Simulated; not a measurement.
**ZrGa2Se2: a trial structure relaxed**

The task: take a trial cell of ZrGa2Se2 to zero force and stress.

Method: DFT PBE, scalar-relativistic, plane waves, PAW.

## 1. Starting point

The structure is tetragonal, space group I4/mmm (No. 139). Conventional cell: a = 4.366 Å, b = 4.366 Å, c = 10.973 Å, α = 90.00°, β = 90.00°, γ = 90.00°. Zr (site symmetry 4/mmm) has 8 Ga at 3.38 Å and 8 Se at 3.51 Å as nearest neighbours. Ga (site symmetry 4mm) has 4 Se at 2.58 Å and 1 Ga at 2.74 Å as nearest neighbours. 

As a file:

```xyz
5
Lattice="-2.1830 2.1830 5.4866 2.1830 -2.1830 5.4866 2.1830 2.1830 -5.4866" Properties=species:S:1:pos:R:3 pbc="T T T"
Zr    0.0000    0.0000    0.0000
Ga    0.0000    0.0000    4.1150
Ga    0.0000    0.0000    6.8583
Se    0.0000    2.1830    2.7433
Se    2.1830    0.0000    2.7433
```

The cell is invented: species swapped into a database cell of SmGe2Rh2 (I4/mmm, No. 139), with Zr on the Sm sites, Ga on the Ge sites and Se on the Rh sites. Lengths come from tabulated atomic sizes and are only a guess.

## 2. The guess as it stands, on a coarse mesh

File input.yaml:

```yaml
crystal:
  lattice:
    - [-2.1830017, 2.1830017, 5.48660391]
    - [2.1830017, -2.1830017, 5.48660391]
    - [2.1830017, 2.1830017, -5.48660391]
  atoms:
    - { symbol: Zr, position: [0.0, 0.0, 0.0] }
    - { symbol: Ga, position: [0.375, 0.375, 0.0] }
    - { symbol: Ga, position: [0.625, 0.625, 0.0] }
    - { symbol: Se, position: [0.75, 0.25, 0.5] }
    - { symbol: Se, position: [0.25, 0.75, 0.5] }
basis:
  ecutwfc: 420
kpoints:
  mp_grid: { grid: [6, 6, 6] }
hamiltonian:
  xc: pbe
scf:
  occupations: { method: gaussian, width: 0.1 }
  lower_state_search: "off"
output:
  forces: true
  stress: true
  eigenvalues: true
```

Launch:

```
> dft run input.yaml --threads 1 --pin off --max-ram 2560MiB --backend cpu --events-out ev --progress --plain --runs-dir out
```

The log of the run, cut to the lines that bear on the results:

```text
[...]
SCF converged after 7 iterations
Free energy (F): -22686.225584 eV
[...]
E sigma→0 (E₀):  -22686.213845 eV
Entropy (-TS):   -0.023478 eV (-4.696 meV/atom)
Fermi energy:    11.407392 eV
[...]
--- Forces (eV/Å), atoms counted from 1 ---
  atom   1  Zr     0.00000000     0.00000000     0.00000000
  atom   2  Ga     0.00000000     0.00000000     1.48574857
  atom   3  Ga    -0.00000000     0.00000000    -1.48574857
  atom   4  Se     0.00000000    -0.00000000     0.00000000
  atom   5  Se     0.00000000     0.00000000     0.00000000
[...]
--- Stress (GPa, compression-positive) ---
        7.103958       0.000000       0.000000
        0.000000       7.103958      -0.000000
        0.000000       0.000000      -6.166787
  P = ⅓ Tr σ = 2.6804 GPa (26.804 kbar)
--- Band table (eV; the first three rows and the last of 30) ---
[...]
```

It took 7.6 s on 1 thread of Intel Xeon Platinum 8375C at 2.90GHz (Ice Lake), shared host; peak memory 0.49 GiB.

Read-out: pressure 2.7 GPa, largest force 1.49 eV/Å, gap on this mesh none (metal). A guess like this is first relaxed loosely on the coarse mesh.

## 3. Rough relaxation on the coarse mesh

Edit input.yaml of step 2 so:

```diff
@@ -24 +24,6 @@
   eigenvalues: true
+relax:
+  adjacent_minimum: "off"
+  f_tol: 0.04
+  max_steps: 70
+  cell: { stress_tol: 0.4 }
```

Launch:

```
> dft run input.yaml --threads 1 --pin off --max-ram 2560MiB --backend cpu --events-out ev --progress --plain --runs-dir out
```

The log of the run:

```text
Warning: RAYON_NUM_THREADS=1 ignored (pool sized by the plan → 1); use --threads N
basis.fft_grid_basis auto: the FFT boxes are laid along the combinations [[1, 0, 1], [0, 1, 1], [0, 0, 1]] of the cell's own vectors, 4.366, 4.366 and 6.296 Å long. The dense box has 30×30×45 points. Along the cell's own vectors, as sized, it would have 45×45×45, 2.25 times as many. Of the 16 symmetry operations that the crystal satisfies within crystal.symmetry.tolerance (time reversal apart; of a slab, those that keep its plane) the dense box along the cell's own vectors carries 16, and the one as laid loses 12 of those. basis.fft_grid_basis: typed keeps the cell's own vectors: state it where this run's energies or levels are differenced outside the engine with another run's, or held beside a run that keeps those vectors.
Engine: dft, x86_64-unknown-linux-gnu
Pseudopotentials: kind: paw
Pseudopotential: Zr, paw, valence charge 12, recommended cutoff 420 eV (normal), Zr.paw
Pseudopotential: Ga, paw, valence charge 13, recommended cutoff 420 eV (normal), Ga.paw
Pseudopotential: Se, paw, valence charge 16, recommended cutoff 420 eV (normal), Se.paw
Functional definition: PBE
  parameter kappa = 0.804
  parameter beta = 0.06672455060314922
  exchange = pbe_x(kappa = kappa, mu = beta*pi^2/3)
  correlation = pbe_c(beta = beta)
Crystal: 5 atoms, lattice volume = 104.586 Å³
Basis set: ecut = 420 eV, 2083 PW (Γ), FFT grids on a1+a3, a2+a3, a3, exchange–correlation on 60×60×90 points (8 copies of the dense FFT grid, shifted against one another)
Bands: 42, of which v1, the nominal top of the filled ones, is band 35 counted from 1 (34 counted from 0)
Symmetry: 16 space group operations
Space group: I4/mmm (ITA 139), of the structure as read, at distance tolerance 4.7e-5 Å
k-points: 30 of 216
Non-local potential: Zr, projectors of the file, l = 0: 3, l = 1: 2, l = 2: 2, l = 3: 2
Non-local potential: Ga, projectors of the file, l = 0: 2, l = 1: 2, l = 2: 3, l = 3: 1
Non-local potential: Se, projectors of the file, l = 0: 2, l = 1: 2, l = 2: 3, l = 3: 1
PAW form: soft (Blöchl's): semilocal exchange-correlation on the pseudo side does not see the compensation charge
PAW one-centre angular grid: Zr, 590 points (default); XC on 64 Gauss nodes
PAW one-centre angular grid: Ga, 590 points (default); XC on 64 Gauss nodes
PAW one-centre angular grid: Se, 590 points (default); XC on 64 Gauss nodes
Initial density: superposition of atomic densities (neutral atoms: chi_scale 0, normalization atom), corrected by the library's trained network
Initial wavefunctions: pseudopotential atomic-orbital guess
Functional: x = pbe(κ = 0.804, μ = 0.2195149727645171), c = pbe(β = 0.06672455060314922)
SCF iter   1: F=—  HF=-22686.229434 eV  |F-HF|=—  |Δ(HF+E_count)|=         —  Δρ=3.93e-3  dr2=1.64e-2  ethr=1.77e-3  ⟨swp⟩=5.8  Hψ=4830  notcnv=0
preconditioner: auto → Kerker (q_TF=auto, 2.552 Å⁻¹)  [metal: Δε(μ)=0.040 eV  Ē_g=11.713 eV  σ=0.100 eV  W_gap=0.22  n_scr=32 (ndim 8)  ℏωp=23.5 eV  f_vac=0.000  D(μ)=4.66/eV (n_scr^D=32)]
SCF iter   2: F=—  HF=-22686.226747 eV  |F-HF|=—  |Δ(HF+E_count)|=   2.69e-3  Δρ=2.34e-3  dr2=6.81e-3  ethr=2.34e-5  ⟨swp⟩=1.1  Hψ=1504  notcnv=0
SCF iter   3: F=—  HF=-22686.225670 eV  |F-HF|=—  |Δ(HF+E_count)|=   1.08e-3  Δρ=5.27e-4  dr2=3.50e-4  ethr=9.74e-6  ⟨swp⟩=2.4  Hψ=1923  notcnv=0
SCF iter   4: F=—  HF=-22686.225613 eV  |F-HF|=—  |Δ(HF+E_count)|=   5.69e-5  Δρ=2.74e-4  dr2=6.05e-5  ethr=5.00e-7  ⟨swp⟩=2.0  Hψ=1859  notcnv=0
SCF iter   5: F=—  HF=-22686.225582 eV  |F-HF|=—  |Δ(HF+E_count)|=   3.08e-5  Δρ=8.13e-5  dr2=5.30e-6  ethr=8.64e-8  ⟨swp⟩=2.0  Hψ=1848  notcnv=0
SCF iter   6: F=—  HF=-22686.225584 eV  |F-HF|=—  |Δ(HF+E_count)|=   2.21e-6  Δρ=1.68e-5  dr2=2.24e-7  ethr=7.57e-9  ⟨swp⟩=2.0  Hψ=2165  notcnv=0
SCF iter   7: F=-22686.225584 eV  HF=-22686.225584 eV  |F-HF|=2.75e-8  |Δ(HF+E_count)|=   6.68e-8  Δρ=5.80e-6  dr2=4.16e-8  ethr=1.43e-10  ⟨swp⟩=7.6  Hψ=5223  notcnv=0
SCF 1 converged in 7 iterations: F = -22686.225584 eV  dr2 = 4.16e-8
relax step   1: F+E_penalty+E_count = -22686.22558420 eV  Δ(F+E_penalty+E_count) = +0.000e0 eV  max|allowed force component| = 1.486e0 eV/Å  Δτ_max = 0.0000 Å  P = +2.680 GPa  Ω = 104.586 Å³  (7 SCF iters, dr2 threshold 1.00e-7 eV, accepted)
Crystal: 5 atoms, lattice volume = 105.638 Å³
Basis set: ecut = 420 eV, 2081 PW (Γ), FFT grids on a1+a3, a2+a3, a3, exchange–correlation on 60×60×90 points (8 copies of the dense FFT grid, shifted against one another)
Initial density: handed on by an earlier stage of this run
Initial wavefunctions: those handed on with the density
iter 1 solved again at ethr=1.13e-4 eV; its pass at ethr=3.10e-3 eV (dr2=7.93e-2 eV) is discarded
SCF iter   1: F=—  HF=-22686.805772 eV  |F-HF|=—  |Δ(HF+E_count)|=         —  Δρ=1.11e-2  dr2=7.97e-2  ethr=1.13e-4  ⟨swp⟩=1.6  Hψ=7262  notcnv=0
preconditioner: auto → Kerker (q_TF=auto, 2.547 Å⁻¹)  [metal: Δε(μ)=0.012 eV  Ē_g=11.678 eV  σ=0.100 eV  W_gap=0.07  n_scr=32 (ndim 8)  ℏωp=23.4 eV  f_vac=0.000  D(μ)=4.15/eV (n_scr^D=32)]
SCF iter   2: F=—  HF=-22686.789699 eV  |F-HF|=—  |Δ(HF+E_count)|=   1.61e-2  Δρ=5.97e-3  dr2=3.07e-2  ethr=1.13e-4  ⟨swp⟩=1.4  Hψ=1278  notcnv=0
SCF iter   3: F=—  HF=-22686.783586 eV  |F-HF|=—  |Δ(HF+E_count)|=   6.11e-3  Δρ=1.14e-3  dr2=2.06e-3  ethr=4.39e-5  ⟨swp⟩=2.0  Hψ=2057  notcnv=0
SCF iter   4: F=—  HF=-22686.783467 eV  |F-HF|=—  |Δ(HF+E_count)|=   1.19e-4  Δρ=7.08e-4  dr2=6.28e-4  ethr=2.94e-6  ⟨swp⟩=2.1  Hψ=2130  notcnv=0
SCF iter   5: F=—  HF=-22686.783053 eV  |F-HF|=—  |Δ(HF+E_count)|=   4.14e-4  Δρ=2.26e-4  dr2=9.41e-5  ethr=8.97e-7  ⟨swp⟩=2.6  Hψ=2348  notcnv=0
SCF iter   6: F=—  HF=-22686.783059 eV  |F-HF|=—  |Δ(HF+E_count)|=   5.97e-6  Δρ=1.05e-4  dr2=1.43e-5  ethr=1.34e-7  ⟨swp⟩=2.6  Hψ=1980  notcnv=0
SCF iter   7: F=—  HF=-22686.783058 eV  |F-HF|=—  |Δ(HF+E_count)|=   4.28e-7  Δρ=2.79e-5  dr2=1.25e-6  ethr=2.05e-8  ⟨swp⟩=2.0  Hψ=2277  notcnv=0
SCF iter   8: F=-22686.783058 eV  HF=-22686.783058 eV  |F-HF|=9.32e-8  |Δ(HF+E_count)|=   5.33e-7  Δρ=1.19e-5  dr2=2.08e-7  ethr=7.14e-10  ⟨swp⟩=7.2  Hψ=6612  notcnv=0
SCF 2 converged in 8 iterations: F = -22686.783058 eV  dr2 = 2.08e-7
relax step   2: F+E_penalty+E_count = -22686.78305784 eV  Δ(F+E_penalty+E_count) = -5.575e-1 eV  max|allowed force component| = 8.132e-2 eV/Å  Δτ_max = 0.1028 Å  P = -0.111 GPa  Ω = 105.638 Å³  energy of the carried Pulay correction = -2.103e-4 eV  (8 SCF iters, dr2 threshold 5.00e-7 eV, accepted)
Crystal: 5 atoms, lattice volume = 105.265 Å³
Basis set: ecut = 420 eV, 2057 PW (Γ), FFT grids on a1+a3, a2+a3, a3, exchange–correlation on 60×60×90 points (8 copies of the dense FFT grid, shifted against one another)
iter 1 solved again at ethr=1.02e-4 eV; its pass at ethr=3.10e-3 eV (dr2=7.13e-2 eV) is discarded
SCF iter   1: F=—  HF=-22687.055095 eV  |F-HF|=—  |Δ(HF+E_count)|=         —  Δρ=5.91e-3  dr2=7.16e-2  ethr=1.02e-4  ⟨swp⟩=1.6  Hψ=8346  notcnv=0
preconditioner: auto → Kerker (q_TF=auto, 2.549 Å⁻¹)  [metal: Δε(μ)=0.010 eV  Ē_g=11.750 eV  σ=0.100 eV  W_gap=0.06  n_scr=32 (ndim 8)  ℏωp=23.5 eV  f_vac=0.000  D(μ)=5.30/eV (n_scr^D=44)]
SCF iter   2: F=—  HF=-22687.044376 eV  |F-HF|=—  |Δ(HF+E_count)|=   1.07e-2  Δρ=3.50e-3  dr2=3.32e-2  ethr=1.02e-4  ⟨swp⟩=1.1  Hψ=1301  notcnv=0
SCF iter   3: F=—  HF=-22687.036742 eV  |F-HF|=—  |Δ(HF+E_count)|=   7.63e-3  Δρ=1.00e-3  dr2=1.49e-3  ethr=4.74e-5  ⟨swp⟩=2.6  Hψ=2241  notcnv=0
SCF iter   4: F=—  HF=-22687.036388 eV  |F-HF|=—  |Δ(HF+E_count)|=   3.54e-4  Δρ=5.43e-4  dr2=3.88e-4  ethr=2.13e-6  ⟨swp⟩=2.7  Hψ=2533  notcnv=0
SCF iter   5: F=—  HF=-22687.036232 eV  |F-HF|=—  |Δ(HF+E_count)|=   1.57e-4  Δρ=1.95e-4  dr2=5.26e-5  ethr=5.54e-7  ⟨swp⟩=2.4  Hψ=2276  notcnv=0
SCF iter   6: F=—  HF=-22687.036234 eV  |F-HF|=—  |Δ(HF+E_count)|=   1.80e-6  Δρ=8.22e-5  dr2=6.97e-6  ethr=7.52e-8  ⟨swp⟩=2.0  Hψ=2285  notcnv=0
SCF iter   7: F=—  HF=-22687.036235 eV  |F-HF|=—  |Δ(HF+E_count)|=   1.38e-6  Δρ=2.92e-5  dr2=9.18e-7  ethr=9.96e-9  ⟨swp⟩=2.0  Hψ=2302  notcnv=0
SCF iter   8: F=-22687.036235 eV  HF=-22687.036235 eV  |F-HF|=9.70e-9  |Δ(HF+E_count)|=   1.60e-7  Δρ=7.48e-6  dr2=5.42e-8  ethr=7.14e-10  ⟨swp⟩=8.0  Hψ=6631  notcnv=0
SCF 3 converged in 8 iterations: F = -22687.036235 eV  dr2 = 5.42e-8
relax step   3: F+E_penalty+E_count = -22687.03623521 eV  Δ(F+E_penalty+E_count) = -2.532e-1 eV  max|allowed force component| = 7.528e-1 eV/Å  Δτ_max = 0.0206 Å  P = +0.222 GPa  Ω = 105.265 Å³  energy of the carried Pulay correction = -1.360e-4 eV  (8 SCF iters, dr2 threshold 5.00e-7 eV, accepted)
[... from here on, the SCF cycles and remarks between the steps are left out ...]
relax step   4: F+E_penalty+E_count = -22687.45378951 eV  Δ(F+E_penalty+E_count) = -4.176e-1 eV  max|allowed force component| = 3.546e-1 eV/Å  Δτ_max = 0.1091 Å  P = -0.633 GPa  Ω = 105.951 Å³  energy of the carried Pulay correction = -2.724e-4 eV  (8 SCF iters, dr2 threshold 5.00e-7 eV, accepted)
relax step   5: F+E_penalty+E_count = -22687.95534458 eV  Δ(F+E_penalty+E_count) = -5.016e-1 eV  max|allowed force component| = 5.622e-1 eV/Å  Δτ_max = 0.0675 Å  P = -0.111 GPa  Ω = 104.317 Å³  energy of the carried Pulay correction = +5.398e-5 eV  (9 SCF iters, dr2 threshold 5.00e-7 eV, accepted)
relax step   6: F+E_penalty+E_count = -22688.55515198 eV  Δ(F+E_penalty+E_count) = -5.998e-1 eV  max|allowed force component| = 8.288e-1 eV/Å  Δτ_max = 0.0692 Å  P = +0.911 GPa  Ω = 102.240 Å³  energy of the carried Pulay correction = +4.765e-4 eV  (9 SCF iters, dr2 threshold 5.00e-7 eV, accepted)
relax step   7: F+E_penalty+E_count = -22688.91354042 eV  Δ(F+E_penalty+E_count) = -3.584e-1 eV  max|allowed force component| = 4.231e-1 eV/Å  Δτ_max = 0.0907 Å  P = +3.484 GPa  Ω = 99.863 Å³  energy of the carried Pulay correction = +9.704e-4 eV  (9 SCF iters, dr2 threshold 5.00e-7 eV, accepted)
relax step   8: F+E_penalty+E_count = -22688.95715690 eV  Δ(F+E_penalty+E_count) = -4.362e-2 eV  max|allowed force component| = 4.156e-1 eV/Å  Δτ_max = 0.0107 Å  P = +1.816 GPa  Ω = 102.094 Å³  energy of the carried Pulay correction = +5.065e-4 eV  (8 SCF iters, dr2 threshold 5.00e-7 eV, accepted)
relax step   9: F+E_penalty+E_count = -22688.97830896 eV  Δ(F+E_penalty+E_count) = -2.115e-2 eV  max|allowed force component| = 1.589e-1 eV/Å  Δτ_max = 0.0420 Å  P = +0.166 GPa  Ω = 104.597 Å³  energy of the carried Pulay correction = -2.216e-6 eV  (7 SCF iters, dr2 threshold 5.00e-7 eV, accepted)
relax step  10: F+E_penalty+E_count = -22688.97954122 eV  Δ(F+E_penalty+E_count) = -1.232e-3 eV  max|allowed force component| = 1.110e-2 eV/Å  Δτ_max = 0.0114 Å  P = -0.043 GPa  Ω = 104.756 Å³  energy of the carried Pulay correction = -3.426e-5 eV  (6 SCF iters, dr2 threshold 5.00e-7 eV, accepted)
relax step  11: F+E_penalty+E_count = -22689.04557426 eV  Δ(F+E_penalty+E_count) = -6.603e-2 eV  max|allowed force component| = 1.284e-2 eV/Å  Δτ_max = 0.0000 Å  P = +0.987 GPa  Ω = 104.756 Å³  stress off target by 1.50e0 GPa  SCF on the basis re-selected at this cell (its energy is not comparable with the rows above)  (8 SCF iters)
relax step  12: F+E_penalty+E_count = -22689.05513216 eV  Δ(F+E_penalty+E_count) = -9.558e-3 eV  max|allowed force component| = 1.424e-3 eV/Å  Δτ_max = 0.0082 Å  P = +0.230 GPa  Ω = 106.321 Å³  energy of the carried Pulay correction = -2.906e-4 eV  (7 SCF iters, dr2 threshold 5.00e-7 eV, accepted)
iter 1 solved again at ethr=8.20e-9 eV; its pass at ethr=3.10e-3 eV (dr2=5.74e-6 eV) is discarded
SCF iter   1: F=—  HF=-22689.054731 eV  |F-HF|=—  |Δ(HF+E_count)|=         —  Δρ=2.91e-4  dr2=2.07e-6  ethr=8.20e-9  ⟨swp⟩=3.2  Hψ=8363  notcnv=0
preconditioner: auto → Kerker (q_TF=auto, 2.545 Å⁻¹)  [metal: Δε(μ)=0.012 eV  Ē_g=12.006 eV  σ=0.100 eV  W_gap=0.07  n_scr=26 (ndim 8)  ℏωp=23.3 eV  f_vac=0.000  D(μ)=5.07/eV (n_scr^D=58)]
SCF iter   2: F=—  HF=-22689.055239 eV  |F-HF|=—  |Δ(HF+E_count)|=   5.08e-4  Δρ=1.48e-4  dr2=6.21e-7  ethr=2.96e-9  ⟨swp⟩=2.3  Hψ=1883  notcnv=0
SCF iter   3: F=—  HF=-22689.055416 eV  |F-HF|=—  |Δ(HF+E_count)|=   1.77e-4  Δρ=1.39e-5  dr2=2.92e-8  ethr=8.88e-10  ⟨swp⟩=2.0  Hψ=1714  notcnv=0
SCF iter   4: F=—  HF=-22689.055417 eV  |F-HF|=—  |Δ(HF+E_count)|=   1.33e-6  Δρ=2.69e-6  dr2=4.99e-9  ethr=4.16e-11  ⟨swp⟩=2.0  Hψ=1890  notcnv=0
SCF iter   5: F=-22689.055417 eV  HF=-22689.055417 eV  |F-HF|=1.46e-9  |Δ(HF+E_count)|=   2.87e-8  Δρ=9.41e-7  dr2=1.12e-9  ethr=4.57e-12  ⟨swp⟩=4.0  Hψ=4444  notcnv=0
SCF 13 converged in 5 iterations: F = -22689.055417 eV  dr2 = 1.12e-9
relax step  13: F+E_penalty+E_count = -22689.05541702 eV  Δ(F+E_penalty+E_count) = -2.849e-4 eV  max|allowed force component| = 1.504e-3 eV/Å  Δτ_max = 0.0000 Å  P = +0.226 GPa  Ω = 106.321 Å³  stress off target by 3.31e-1 GPa  SCF on the basis re-selected at this cell (its energy is not comparable with the rows above)  (5 SCF iters)
basis re-selected at this cell: Δ(F+E_penalty+E_count) = -2.849e-4 eV, ΔP = -0.004 GPa vs the last step (what re-selecting the basis moved, of the pressure what is left beyond the Pulay correction that the steps carried, after the strain that the cell walked since its last selection, with what the two solves' SCF thresholds leave and, on support functions, any second-order correction that the steps lacked; it is no measure of the basis error at this ecutwfc). This SCF's stress stands 3.31e-1 GPa from its target on what of the cell is left free (relax.cell.stress_tol is 4.00e-1 GPa) and its largest allowed force component is 1.50e-3 eV/Å (relax.f_tol is 4.00e-2 eV/Å): within both
SCF converged after 5 iterations
Free energy (F): -22689.055417 eV
Harris-Foulkes:  -22689.055417 eV  (|F-HF|=1.46e-9)
Internal energy: -22689.030084 eV  (E = F + TS)
E sigma→0 (E₀):  -22689.042751 eV
Entropy (-TS):   -0.025333 eV (-5.067 meV/atom)
Fermi energy:    11.207923 eV
--- Per-component energies (eV) ---
  E_band       = -881.889784
  E_kinetic    = 798.238161
  E_local      = -9034.475325  (includes V_loc(G=0)·N_el)
  E_nonlocal   = -264.495826
  E_hartree    = 4288.656585
  E_xc         = -509.021396
  E_vxc        = -503.953762  (∫ρ·V_xc dr)
  E_paw        = -10748.185262  (= ΣΔE_a)
  E_vpaw       = -454.514065  (= ΣTr[D̂ρ^β])
  E_aug_tail   = -0.001317  (compensation charges beyond the density's cutoff)
  E_ewald      = -7219.745704
  E_smearing   = -0.025333  (= −TS)
  E_closure    = 0.000000  (closes the sum)
  Σ components = -22689.055417   (vs F -22689.055417, Δ=0.00e0)
--- Forces (eV/Å), atoms counted from 1 ---
  atom   1  Zr     0.00000000    -0.00000000    -0.00000000
  atom   2  Ga     0.00000000    -0.00000000     0.00150415
  atom   3  Ga    -0.00000000     0.00000000    -0.00150415
  atom   4  Se     0.00000000     0.00000000     0.00000000
  atom   5  Se    -0.00000000     0.00000000    -0.00000000
  max |Σ_I F_I| component: 4.07e-19 eV/Å
--- Stress (GPa, compression-positive) ---
        0.330700      -0.000000       0.000000
       -0.000000       0.330700      -0.000000
        0.000000      -0.000000       0.016222
  P = ⅓ Tr σ = 0.2259 GPa (2.259 kbar)
--- Band table (eV; the first three rows and the last of 30) ---
  k-point 0: bands = ["-38.8798", "-37.3348", "-37.3343", "-37.3336", "-37.3322", "-37.2858", "-37.2858", "-37.2855", "-37.2855", "-37.2694", "-37.2685", "-16.9377", "-16.9377", "-16.7892", "-4.2117", "-4.1132", "-3.9746", "-3.9746", "-3.9503", "-3.9377", "-3.8722", "-3.7554", "-3.7554", "-3.6421", "-3.5508", "-1.5782", "5.4461", "5.4461", "5.4694", "6.7548", "6.9813", "7.9143", "7.9143", "8.9155", "8.9413", "11.0025", "12.1092", "12.1092", "12.7675", "13.1856", "13.1856", "13.5275"]
  k-point 1: bands = ["-38.8797", "-37.3347", "-37.3344", "-37.3334", "-37.3323", "-37.2858", "-37.2857", "-37.2856", "-37.2855", "-37.2694", "-37.2686", "-16.9391", "-16.9382", "-16.7898", "-4.1956", "-4.0826", "-3.9922", "-3.9757", "-3.9528", "-3.9343", "-3.8774", "-3.7634", "-3.7509", "-3.6421", "-3.3611", "-1.7895", "4.4355", "4.7510", "6.1384", "6.7528", "7.7627", "7.8249", "8.2913", "9.0440", "9.4786", "10.7812", "11.7693", "11.9592", "13.1114", "13.4392", "14.2819", "14.5855"]
  k-point 2: bands = ["-38.8797", "-37.3346", "-37.3345", "-37.3330", "-37.3327", "-37.2857", "-37.2857", "-37.2856", "-37.2855", "-37.2692", "-37.2687", "-16.9418", "-16.9392", "-16.7908", "-4.1730", "-4.0138", "-4.0003", "-3.9758", "-3.9600", "-3.9297", "-3.8865", "-3.7930", "-3.7421", "-3.6429", "-2.9069", "-2.1674", "2.8729", "4.0838", "6.5251", "7.6052", "7.8846", "8.3878", "8.7129", "10.1883", "10.3086", "10.6835", "11.8619", "12.5839", "12.8257", "13.9454", "14.6200", "14.8868"]
  k-point 29: bands = ["-38.8797", "-37.3347", "-37.3343", "-37.3336", "-37.3322", "-37.2857", "-37.2857", "-37.2856", "-37.2856", "-37.2690", "-37.2689", "-16.9392", "-16.9392", "-16.7962", "-4.1852", "-4.1676", "-3.9818", "-3.9818", "-3.9119", "-3.9079", "-3.9003", "-3.8265", "-3.7418", "-3.7418", "-2.8763", "-1.8211", "3.1577", "5.2000", "5.2000", "6.5744", "8.0551", "8.0551", "8.6767", "9.5602", "10.2986", "11.5839", "11.8588", "12.1801", "12.1801", "14.2044", "15.4839", "15.4839"]
--- Relaxed structure (11 steps of the walk, 11 accepted, 2 SCFs on fresh bases) ---
  F+E_penalty+E_count = -22689.05541702 eV   max|allowed force component| = 1.504e-3 eV/Å   (the final SCF, on the basis selected at the relaxed cell)
  cell:  # Å, volume = 106.3208 Å³
    - [-2.6100938953821715, 2.6100938953821715, 3.901629009263068]
    - [2.6100938953821715, -2.6100938953821715, 3.901629009263068]
    - [2.6100938953821715, 2.6100938953821715, -3.901629009263068]
  atoms:
    - { symbol: Zr, position: [-1.8970461557996543e-19, -1.8970461557996553e-19, -1.0807431720618284e-34] }
    - { symbol: Ga, position: [0.3473083104388598, 0.3473083104388598, -1.9657586585107155e-34] }
    - { symbol: Ga, position: [0.6526916895611404, 0.6526916895611404, -1.1921368560859113e-34] }
    - { symbol: Se, position: [0.75, 0.25000000000000006, 0.5] }
    - { symbol: Se, position: [0.25000000000000006, 0.75, 0.5] }
```

It took 2 min on 1 thread of Intel Xeon Platinum 8375C at 2.90GHz (Ice Lake), shared host; peak memory 0.52 GiB.

The steps of the relaxation:

```csv
step,E - E(step 1) (eV/cell),largest force component (eV/Å),pressure (GPa),volume (Å³)
1,0.0000,1.4857,2.68,104.59
2,-0.5575,0.0813,-0.11,105.64
3,-0.8107,0.7528,0.22,105.27
4,-1.2282,0.3546,-0.63,105.95
5,-1.7298,0.5622,-0.11,104.32
6,-2.3296,0.8288,0.91,102.24
7,-2.6880,0.4231,3.48,99.86
8,-2.7316,0.4156,1.82,102.09
9,-2.7527,0.1589,0.17,104.60
10,-2.7540,0.0111,-0.04,104.76
11,-2.8200,0.0128,0.99,104.76
12,-2.8295,0.0014,0.23,106.32
13,-2.8298,0.0015,0.23,106.32
```

Step 1 is the start. Steps 11, 13 each repeat the geometry before them on a plane-wave basis chosen anew, so the energy can jump there without any move.

Lengths and angles in the start's conventional setting:

|  | before | after | change |
| --- | --- | --- | --- |
| a (Å) | 4.366 | 5.220 | +19.6 % |
| b (Å) | 4.366 | 5.220 | +19.6 % |
| c (Å) | 10.973 | 7.803 | -28.9 % |
| volume (Å³/atom) | 20.92 | 21.26 | +1.7 % |
| shortest distance (Å) | 2.578 | 2.383 | -7.6 % |
| space group (0.01 Å) | I4/mmm | I4/mmm | same |

The run keeps the 16 symmetry operations of the start, so it could not have lowered the symmetry.

(Part 1 of 2 ends here.)
